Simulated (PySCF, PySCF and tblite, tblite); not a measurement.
# C7H12: a path driven as ring inversion, and NMR exchange, part 3 of 3

PySCF and tblite. Atoms count from 0.

### Step 17. Shieldings, start: PBE0/pcSseg-1 in dichloromethane

The job: settings as JSON, then the geometry in Å.

```
{"job": {"kind": "nmr", "xc": "PBE0", "basis": "pcSseg-1", "solvent": "dichloromethane", "pop": false}, "charge": 0, "multiplicity": 1}
C     -2.398476     0.295614    -0.051130
C     -1.118983     0.155683    -0.352938
C     -0.166854     1.311278    -0.450405
C      0.992086     1.114092     0.530532
C      1.685901    -0.219927     0.274840
C      0.689215    -1.367891     0.397978
C     -0.470379    -1.177593    -0.583528
H     -3.061358    -0.550181     0.026060
H     -2.840310     1.262774     0.122445
H     -0.682179     2.250070    -0.241056
H      0.234098     1.362033    -1.467244
H      0.602305     1.129763     1.551054
H      1.705395     1.934979     0.429766
H      2.117610    -0.218930    -0.729252
H      2.500855    -0.357579     0.988937
H      1.186307    -2.320654     0.203077
H      0.293544    -1.396236     1.415971
H     -0.080397    -1.215749    -1.605189
H     -1.198186    -1.982294    -0.467379
```

The program printed:

```text
coarse grid: 15048 points
cycle   1  E = -273.4955818307  dE =  8.031e-01  |g| = 4.163e-01  |ddm| = 3.804e+00
cycle   2  E = -273.4933469484  dE =  2.235e-03  |g| = 4.413e-01  |ddm| = 7.815e-01
cycle   3  E = -273.5447048958  dE = -5.136e-02  |g| = 4.530e-02  |ddm| = 4.235e-01
cycle   4  E = -273.5449937524  dE = -2.889e-04  |g| = 2.637e-02  |ddm| = 6.120e-02
cycle   5  E = -273.5451503178  dE = -1.566e-04  |g| = 8.063e-03  |ddm| = 2.520e-02
cycle   6  E = -273.5451658864  dE = -1.557e-05  |g| = 1.618e-03  |ddm| = 6.867e-03
cycle   7  E = -273.5451665520  dE = -6.656e-07  |g| = 1.425e-04  |ddm| = 1.606e-03
final grid: 142920 points
cycle   8  E = -273.5898238266  dE = -6.038e-05  |g| = 8.826e-03  |ddm| = 3.842e-02
cycle   9  E = -273.5898156304  dE =  8.196e-06  |g| = 1.060e-02  |ddm| = 1.766e-02
cycle  10  E = -273.5898444047  dE = -2.877e-05  |g| = 1.381e-03  |ddm| = 9.875e-03
cycle  11  E = -273.5898448361  dE = -4.314e-07  |g| = 3.380e-04  |ddm| = 1.279e-03
cycle  12  E = -273.5898448637  dE = -2.753e-08  |g| = 7.258e-05  |ddm| = 2.956e-04
cycle  13  E = -273.5898448647  dE = -1.094e-09  |g| = 2.668e-05  |ddm| = 8.953e-05
cycle  14  E = -273.5898448649  dE = -1.854e-10  |g| = 1.840e-06  |ddm| = 2.752e-05
converged SCF energy = -273.5898448649

GIAO shielding tensors (ppm)
atom      isotropic    diamagn.    paramagn.     s11        s22        s33       span
  0 C       76.010     251.518    -175.508    -20.563    105.786    142.806    163.369
  1 C       25.244     262.017    -236.773    -99.661      9.277    166.117    265.779
  2 C      147.275     245.706     -98.430    142.172    142.542    157.113     14.941
  3 C      153.717     246.933     -93.216    150.778    152.329    158.044      7.266
  4 C      156.711     247.516     -90.805    152.336    157.007    160.790      8.455
  5 C      153.710     246.935     -93.226    150.771    152.325    158.033      7.262
  6 C      147.275     245.708     -98.433    142.171    142.555    157.098     14.926
  7 H       26.718      30.881      -4.163     23.788     25.229     31.137      7.349
  8 H       26.718      30.881      -4.163     23.789     25.229     31.136      7.348
  9 H       29.354      31.260      -1.906     25.252     28.156     34.654      9.402
 10 H       29.577      30.072      -0.495     26.848     27.399     34.484      7.636
 11 H       30.403      30.922      -0.519     26.784     28.838     35.586      8.802
 12 H       29.771      29.584       0.187     24.867     27.904     36.542     11.674
 13 H       30.321      30.532      -0.211     26.775     28.516     35.671      8.896
 14 H       29.887      29.433       0.454     25.149     27.771     36.742     11.593
 15 H       29.770      29.585       0.185     24.866     27.904     36.541     11.675
 16 H       30.403      30.923      -0.521     26.786     28.839     35.584      8.798
 17 H       29.577      30.073      -0.496     26.850     27.397     34.485      7.635
 18 H       29.354      31.261      -1.907     25.253     28.154     34.655      9.402
```

It took 26 s on 1 thread of Arm Neoverse V1, shared host; peak memory 0.95 GiB.

This run: HOMO -7.04 eV, LUMO 0.55 eV; dipole 0.88 D.

### Step 18. Single-point energy, saddle of leg 1: PBE0/pcSseg-1 in dichloromethane

The job: settings as JSON, then the geometry in Å.

```
{"job": {"kind": "sp", "xc": "PBE0", "basis": "pcSseg-1", "solvent": "dichloromethane", "pop": false}, "charge": 0, "multiplicity": 1}
C     -2.256705     0.404254    -0.934529
C     -1.099614     0.198945    -0.321135
C     -0.240489     1.379176     0.060593
C      1.094093     1.003734     0.695494
C      1.673307    -0.206528    -0.023457
C      0.822996    -1.420733     0.324604
C     -0.662441    -1.213026    -0.013231
H     -2.897436    -0.408451    -1.232493
H     -2.612605     1.396223    -1.156557
H     -0.804460     2.030295     0.734349
H     -0.048174     1.956631    -0.848906
H      0.955667     0.757743     1.750871
H      1.775649     1.854931     0.639385
H      1.664224    -0.033222    -1.101729
H      2.706000    -0.381293     0.284758
H      1.196619    -2.301091    -0.201752
H      0.932247    -1.613685     1.394574
H     -0.929416    -1.830577    -0.873857
H     -1.269462    -1.573325     0.823018
```

The program printed:

```text
coarse grid: 15048 points
cycle   1  E = -273.4795169460  dE =  7.990e-01  |g| = 4.263e-01  |ddm| = 3.830e+00
cycle   2  E = -273.4781307231  dE =  1.386e-03  |g| = 4.465e-01  |ddm| = 7.962e-01
cycle   3  E = -273.5307808896  dE = -5.265e-02  |g| = 3.497e-02  |ddm| = 4.206e-01
cycle   4  E = -273.5310076201  dE = -2.267e-04  |g| = 1.362e-02  |ddm| = 4.734e-02
cycle   5  E = -273.5310483372  dE = -4.072e-05  |g| = 4.674e-03  |ddm| = 1.628e-02
cycle   6  E = -273.5310539253  dE = -5.588e-06  |g| = 5.771e-04  |ddm| = 4.589e-03
final grid: 142920 points
cycle   7  E = -273.5759443200  dE = -4.884e-05  |g| = 8.557e-03  |ddm| = 3.359e-02
cycle   8  E = -273.5759394633  dE =  4.857e-06  |g| = 9.711e-03  |ddm| = 1.691e-02
cycle   9  E = -273.5759638272  dE = -2.436e-05  |g| = 8.472e-04  |ddm| = 9.175e-03
cycle  10  E = -273.5759639695  dE = -1.423e-07  |g| = 3.405e-04  |ddm| = 9.959e-04
cycle  11  E = -273.5759639975  dE = -2.803e-08  |g| = 7.704e-05  |ddm| = 2.903e-04
cycle  12  E = -273.5759639988  dE = -1.308e-09  |g| = 2.415e-05  |ddm| = 8.169e-05
cycle  13  E = -273.5759639990  dE = -1.509e-10  |g| = 1.559e-06  |ddm| = 2.572e-05
converged SCF energy = -273.5759639990
```

Run time: 13 s. Hardware: 1 thread of Arm Neoverse V1, shared host; peak memory 0.7 GiB.

In short: HOMO -6.72 eV, LUMO 0.33 eV; dipole 0.84 D.

**Single-point energy, minimum 1: PBE0/pcSseg-1 in dichloromethane**

The job: settings as JSON, then the geometry in Å.

```
{"job": {"kind": "sp", "xc": "PBE0", "basis": "pcSseg-1", "solvent": "dichloromethane", "pop": false}, "charge": 0, "multiplicity": 1}
C     -2.415490     0.377276    -0.643503
C     -1.150492     0.179695    -0.311725
C     -0.113838     1.267348    -0.368269
C      0.947006     1.043088     0.706112
C      1.712515    -0.264093     0.463608
C      0.837461    -1.313736    -0.233050
C     -0.629602    -1.151458     0.155474
H     -3.142448    -0.416901    -0.612053
H     -2.776699     1.341455    -0.959748
H     -0.586248     2.243227    -0.241982
H      0.364019     1.259779    -1.352916
H      0.451405     1.009135     1.678653
H      1.644503     1.882476     0.724878
H      2.592913    -0.070141    -0.152360
H      2.065610    -0.652245     1.421129
H      0.922187    -1.209093    -1.316803
H      1.184939    -2.315714     0.025635
H     -1.229338    -1.958883    -0.268622
H     -0.721734    -1.212512     1.244436
```

The program printed:

```text
coarse grid: 15048 points
cycle   1  E = -273.4861831977  dE =  8.008e-01  |g| = 4.196e-01  |ddm| = 3.850e+00
cycle   2  E = -273.4848229617  dE =  1.360e-03  |g| = 4.403e-01  |ddm| = 7.868e-01
cycle   3  E = -273.5360170099  dE = -5.119e-02  |g| = 4.048e-02  |ddm| = 4.237e-01
cycle   4  E = -273.5362668451  dE = -2.498e-04  |g| = 2.132e-02  |ddm| = 5.806e-02
cycle   5  E = -273.5363621268  dE = -9.528e-05  |g| = 8.392e-03  |ddm| = 2.342e-02
cycle   6  E = -273.5363790377  dE = -1.691e-05  |g| = 1.777e-03  |ddm| = 6.915e-03
cycle   7  E = -273.5363798339  dE = -7.962e-07  |g| = 1.417e-04  |ddm| = 1.717e-03
final grid: 142920 points
cycle   8  E = -273.5813823103  dE = -5.864e-05  |g| = 8.965e-03  |ddm| = 4.110e-02
cycle   9  E = -273.5813739735  dE =  8.337e-06  |g| = 1.074e-02  |ddm| = 1.842e-02
cycle  10  E = -273.5814034680  dE = -2.949e-05  |g| = 1.385e-03  |ddm| = 1.039e-02
cycle  11  E = -273.5814039038  dE = -4.358e-07  |g| = 3.417e-04  |ddm| = 1.325e-03
cycle  12  E = -273.5814039317  dE = -2.795e-08  |g| = 7.488e-05  |ddm| = 2.946e-04
cycle  13  E = -273.5814039329  dE = -1.178e-09  |g| = 2.651e-05  |ddm| = 8.952e-05
cycle  14  E = -273.5814039331  dE = -1.801e-10  |g| = 1.670e-06  |ddm| = 2.750e-05
converged SCF energy = -273.5814039331
```

Run time: 14 s. Hardware: 1 thread of Arm Neoverse V1, shared host; peak memory 0.68 GiB.

Key values: HOMO -6.91 eV, LUMO 0.54 eV; dipole 0.87 D.

### Step 19. Single-point energy, saddle of leg 2: PBE0/pcSseg-1 in dichloromethane

The job: settings as JSON, then the geometry in Å.

```
{"job": {"kind": "sp", "xc": "PBE0", "basis": "pcSseg-1", "solvent": "dichloromethane", "pop": false}, "charge": 0, "multiplicity": 1}
C     -2.429608     0.408232    -0.214208
C     -1.135786     0.146070    -0.301415
C     -0.104736     1.207386    -0.538549
C      0.987760     1.144799     0.533868
C      1.554747    -0.276172     0.712953
C      0.935232    -1.269276    -0.267657
C     -0.584951    -1.248517    -0.148008
H     -3.155576    -0.368943    -0.041170
H     -2.817045     1.407565    -0.317705
H     -0.568946     2.194835    -0.533447
H      0.344162     1.057740    -1.524242
H      0.561968     1.490557     1.477579
H      1.785058     1.839724     0.263896
H      2.638368    -0.269483     0.582371
H      1.352862    -0.624757     1.727951
H      1.232393    -1.020743    -1.288046
H      1.308252    -2.273380    -0.054180
H     -1.029030    -1.905131    -0.901143
H     -0.875125    -1.640505     0.831153
```

The program printed:

```text
coarse grid: 15048 points
cycle   1  E = -273.4850866107  dE =  7.972e-01  |g| = 4.197e-01  |ddm| = 3.850e+00
cycle   2  E = -273.4838451049  dE =  1.242e-03  |g| = 4.397e-01  |ddm| = 7.882e-01
cycle   3  E = -273.5349462267  dE = -5.110e-02  |g| = 3.991e-02  |ddm| = 4.230e-01
cycle   4  E = -273.5351890517  dE = -2.428e-04  |g| = 2.105e-02  |ddm| = 5.661e-02
cycle   5  E = -273.5352812835  dE = -9.223e-05  |g| = 8.405e-03  |ddm| = 2.298e-02
cycle   6  E = -273.5352983012  dE = -1.702e-05  |g| = 1.731e-03  |ddm| = 6.929e-03
cycle   7  E = -273.5352990583  dE = -7.570e-07  |g| = 1.458e-04  |ddm| = 1.668e-03
final grid: 142920 points
cycle   8  E = -273.5803142154  dE = -5.600e-05  |g| = 9.291e-03  |ddm| = 4.087e-02
cycle   9  E = -273.5803039600  dE =  1.026e-05  |g| = 1.135e-02  |ddm| = 1.930e-02
cycle  10  E = -273.5803368627  dE = -3.290e-05  |g| = 1.515e-03  |ddm| = 1.095e-02
cycle  11  E = -273.5803373953  dE = -5.326e-07  |g| = 3.226e-04  |ddm| = 1.362e-03
cycle  12  E = -273.5803374200  dE = -2.465e-08  |g| = 7.016e-05  |ddm| = 2.817e-04
cycle  13  E = -273.5803374210  dE = -1.035e-09  |g| = 2.598e-05  |ddm| = 8.678e-05
cycle  14  E = -273.5803374212  dE = -1.743e-10  |g| = 1.488e-06  |ddm| = 2.672e-05
converged SCF energy = -273.5803374212
```

Run time: 14 s. Hardware: 1 thread of Arm Neoverse V1, shared host; peak memory 0.68 GiB.

In short: HOMO -6.86 eV, LUMO 0.48 eV; dipole 0.90 D.

**Single-point energy, minimum 2: PBE0/pcSseg-1 in dichloromethane**

The job: settings as JSON, then the geometry in Å.

```
{"job": {"kind": "sp", "xc": "PBE0", "basis": "pcSseg-1", "solvent": "dichloromethane", "pop": false}, "charge": 0, "multiplicity": 1}
C     -2.354408     0.353127     0.111061
C     -1.112313     0.118660    -0.277392
C     -0.138049     1.205595    -0.615352
C      1.048029     1.184595     0.365002
C      1.344222    -0.237431     0.855937
C      0.977196    -1.258937    -0.215568
C     -0.543227    -1.269986    -0.398720
H     -3.032260    -0.445831     0.362359
H     -2.748807     1.352625     0.183729
H     -0.624351     2.181382    -0.595370
H      0.229504     1.036100    -1.630786
H      0.824725     1.821694     1.222229
H      1.927331     1.599385    -0.132013
H      2.398184    -0.325622     1.125184
H      0.753389    -0.448543     1.750193
H      1.474639    -0.995214    -1.150911
H      1.321912    -2.253842     0.072002
H     -0.796305    -1.680626    -1.381065
H     -1.005292    -1.916002     0.350792
```

The program printed:

```text
coarse grid: 15048 points
cycle   1  E = -273.4870105768  dE =  8.000e-01  |g| = 4.175e-01  |ddm| = 3.848e+00
cycle   2  E = -273.4848772832  dE =  2.133e-03  |g| = 4.418e-01  |ddm| = 7.986e-01
cycle   3  E = -273.5363272552  dE = -5.145e-02  |g| = 4.369e-02  |ddm| = 4.373e-01
cycle   4  E = -273.5365996404  dE = -2.724e-04  |g| = 2.480e-02  |ddm| = 6.257e-02
cycle   5  E = -273.5367344560  dE = -1.348e-04  |g| = 8.390e-03  |ddm| = 2.521e-02
cycle   6  E = -273.5367513699  dE = -1.691e-05  |g| = 1.671e-03  |ddm| = 7.035e-03
cycle   7  E = -273.5367520791  dE = -7.092e-07  |g| = 1.494e-04  |ddm| = 1.662e-03
final grid: 142920 points
cycle   8  E = -273.5812843756  dE = -5.547e-05  |g| = 9.099e-03  |ddm| = 4.221e-02
cycle   9  E = -273.5812751182  dE =  9.257e-06  |g| = 1.102e-02  |ddm| = 1.903e-02
cycle  10  E = -273.5813061186  dE = -3.100e-05  |g| = 1.466e-03  |ddm| = 1.081e-02
cycle  11  E = -273.5813066104  dE = -4.918e-07  |g| = 3.341e-04  |ddm| = 1.367e-03
cycle  12  E = -273.5813066371  dE = -2.676e-08  |g| = 6.869e-05  |ddm| = 2.850e-04
cycle  13  E = -273.5813066381  dE = -9.765e-10  |g| = 2.559e-05  |ddm| = 8.480e-05
converged SCF energy = -273.5813066381
```

It took 13 s on 1 thread of Arm Neoverse V1, shared host; peak memory 0.7 GiB.

In short: HOMO -6.92 eV, LUMO 0.52 eV; dipole 0.88 D.

### Step 20. Single-point energy, saddle of leg 3: PBE0/pcSseg-1 in dichloromethane

The job: settings as JSON, then the geometry in Å.

```
{"job": {"kind": "sp", "xc": "PBE0", "basis": "pcSseg-1", "solvent": "dichloromethane", "pop": false}, "charge": 0, "multiplicity": 1}
C     -2.439899     0.261832    -0.300902
C     -1.122484     0.117195    -0.272451
C     -0.241646     1.342908    -0.240459
C      1.218382     1.129167     0.188111
C      1.428207    -0.221102     0.859439
C      0.989290    -1.307483    -0.112299
C     -0.527549    -1.269700    -0.272988
H     -3.102994    -0.585990    -0.339413
H     -2.908173     1.231612    -0.295064
H     -0.714787     2.065015     0.428989
H     -0.257195     1.792356    -1.238090
H      1.521880     1.933760     0.860524
H      1.870257     1.176299    -0.687566
H      2.480886    -0.342197     1.122388
H      0.837862    -0.284659     1.776029
H      1.476359    -1.137945    -1.075399
H      1.292301    -2.294509     0.242818
H     -0.816053    -1.781834    -1.195284
H     -0.984645    -1.824723     0.551617
```

The program printed:

```text
coarse grid: 15048 points
cycle   1  E = -273.4800825863  dE =  7.991e-01  |g| = 4.264e-01  |ddm| = 3.830e+00
cycle   2  E = -273.4786792780  dE =  1.403e-03  |g| = 4.466e-01  |ddm| = 7.961e-01
cycle   3  E = -273.5313464639  dE = -5.267e-02  |g| = 3.502e-02  |ddm| = 4.208e-01
cycle   4  E = -273.5315739196  dE = -2.275e-04  |g| = 1.363e-02  |ddm| = 4.742e-02
cycle   5  E = -273.5316146053  dE = -4.069e-05  |g| = 4.709e-03  |ddm| = 1.632e-02
cycle   6  E = -273.5316202573  dE = -5.652e-06  |g| = 6.433e-04  |ddm| = 4.608e-03
final grid: 142920 points
cycle   7  E = -273.5759263267  dE = -5.796e-05  |g| = 8.615e-03  |ddm| = 4.241e-02
cycle   8  E = -273.5759216164  dE =  4.710e-06  |g| = 9.719e-03  |ddm| = 1.691e-02
cycle   9  E = -273.5759460111  dE = -2.439e-05  |g| = 8.177e-04  |ddm| = 9.126e-03
cycle  10  E = -273.5759461383  dE = -1.272e-07  |g| = 3.629e-04  |ddm| = 1.019e-03
cycle  11  E = -273.5759461698  dE = -3.147e-08  |g| = 8.011e-05  |ddm| = 3.105e-04
cycle  12  E = -273.5759461712  dE = -1.436e-09  |g| = 2.685e-05  |ddm| = 8.785e-05
cycle  13  E = -273.5759461714  dE = -1.828e-10  |g| = 1.461e-06  |ddm| = 2.780e-05
converged SCF energy = -273.5759461714
```

Run time: 13 s. Hardware: 1 thread of Arm Neoverse V1, shared host; peak memory 0.71 GiB.

This run: HOMO -6.72 eV, LUMO 0.33 eV; dipole 0.83 D.

### Step 21. Second level: PBE0/pcSseg-1 + D3(BJ), IEF-PCM dichloromethane

The job: settings as JSON, then the geometry in Å.

```
{"job": {"smiles": "C=C1CCCCC1", "charge": 0, "mult": 1, "motion": "ring", "what": "6-membered ring", "atoms": [1, 2, 3, 4, 5, 6], "ring": [1, 2, 3, 4, 5, 6], "study": "path", "level": {"kind": "nmr", "xc": "PBE0", "basis": "pcSseg-1", "wide": true, "solvent": "dichloromethane"}, "fields": [80, 200, 700], "first": 3, "seed": 525, "kind": "pathvar"}, "charge": 0, "multiplicity": 1}
C     -2.398476     0.295614    -0.051130
C     -1.118983     0.155683    -0.352938
C     -0.166854     1.311278    -0.450405
C      0.992086     1.114092     0.530532
C      1.685901    -0.219927     0.274840
C      0.689215    -1.367891     0.397978
C     -0.470379    -1.177593    -0.583528
H     -3.061358    -0.550181     0.026060
H     -2.840310     1.262774     0.122445
H     -0.682179     2.250070    -0.241056
H      0.234098     1.362033    -1.467244
H      0.602305     1.129763     1.551054
H      1.705395     1.934979     0.429766
H      2.117610    -0.218930    -0.729252
H      2.500855    -0.357579     0.988937
H      1.186307    -2.320654     0.203077
H      0.293544    -1.396236     1.415971
H     -0.080397    -1.215749    -1.605189
H     -1.198186    -1.982294    -0.467379
```

The program printed:

```text
stationary points (kcal/mol above the start)
  n  kind          group   xTB      DFT    lowest mode
  0  minimum      Cs       0.00     0.00     109.6
  1  saddle       C1       6.61     8.86    -120.3
  2  intermediate C2       3.81     5.34      62.2
  3  saddle       C1       4.49     6.02     -64.1
  4  intermediate C1       4.06     5.33      72.2
  5  saddle       C1       6.61     8.87    -115.9
  6  minimum      Cs       0.00     0.00     109.4

GFN2-xTB energies: T/K, barrier G, reaction G (kcal/mol), k forward, k back (1/s)
 150.00     6.26    -0.00   4.86e+03   4.86e+03
 200.00     6.31    -0.00   1.09e+06   1.09e+06
 250.00     6.39     0.00   2.79e+07   2.79e+07
 298.15     6.47     0.00   2.26e+08   2.26e+08
 350.00     6.59     0.00   1.12e+09   1.12e+09
 400.00     6.71     0.00   3.51e+09   3.51e+09
 500.00     7.01     0.00   1.72e+10   1.72e+10

PBE0/pcSseg-1 + D3(BJ) energies: T/K, barrier G, reaction G (kcal/mol), k forward, k back (1/s)
 150.00     8.45    -0.00       3.11       3.11
 200.00     8.50    -0.00   4.39e+03   4.39e+03
 250.00     8.57     0.00   3.41e+05   3.41e+05
 298.15     8.66     0.00   5.66e+06   5.66e+06
 350.00     8.78     0.00   4.88e+07   4.89e+07
 400.00     8.90     0.00   2.29e+08   2.29e+08
 500.00     9.19     0.00   1.96e+09   1.96e+09

PBE0/pcSseg-1 + D3(BJ), IEF-PCM dichloromethane energies: T/K, barrier G, reaction G (kcal/mol), k forward, k back (1/s)
 150.00     8.51    -0.00        2.5        2.5
 200.00     8.56    -0.00   3.73e+03   3.73e+03
 250.00     8.64     0.00      3e+05      3e+05
 298.15     8.72     0.00   5.08e+06   5.08e+06
 350.00     8.84     0.00   4.46e+07   4.46e+07
 400.00     8.96     0.00   2.11e+08   2.11e+08
 500.00     9.26     0.00   1.84e+09   1.84e+09
```

Run time: 4 min. Hardware: 1 thread of Arm Neoverse V1, shared host; peak memory 0.95 GiB. This counts the runs that the step sums up.

Barriers by level (kcal/mol; entropies in cal/(mol K)). 

```
                                          level   ΔE‡  with zero-point   ΔH‡   ΔS‡  ΔG‡ (298 K)  ΔE of reaction  k at 298 K (1/s)  effective ΔG‡
                                       GFN2-xTB  6.61             6.28  6.00  -1.6         6.47            0.00           2.3e+08           6.06
                         PBE0/pcSseg-1 + D3(BJ)  8.80             8.46  8.19  -1.6         8.66            0.00           5.7e+06           8.24
PBE0/pcSseg-1 + D3(BJ), IEF-PCM dichloromethane  8.86             8.53  8.25  -1.6         8.72            0.00           5.1e+06           8.30
```

### Step 22. Results

The summary covers parts 1 to 3.

| quantity | value |
| --- | --- |
| barrier (PBE0/pcSseg-1 + D3(BJ)) | ΔE‡ 8.8, ΔG‡(298 K) 8.7 kcal/mol |
| barrier (GFN2-xTB) | ΔE‡ 6.6 kcal/mol |
| rate at 298 K | 5.7e+06 s⁻¹ |
| end of the path | the start, renumbered or mirrored |
| coalescence of ¹H H11 | 186 K at 700 MHz |

What this shows: A saddle search ended well below the top of its band, so the motion through it may differ from the one first driven. DFT puts the top 8.8 kcal/mol above the start (xTB: 6.6); the rate from the DFT barrier is 5.7e+06 s⁻¹ at 298 K. An error of 1.4 kcal/mol changes that rate tenfold. The ¹H lines of H11 and its partners, 390 Hz apart at 700 MHz, merge at 186 K, so by this path alone the exchange at 298 K is fast for them; other paths were not followed. It was not proven that each saddle links the two ends.
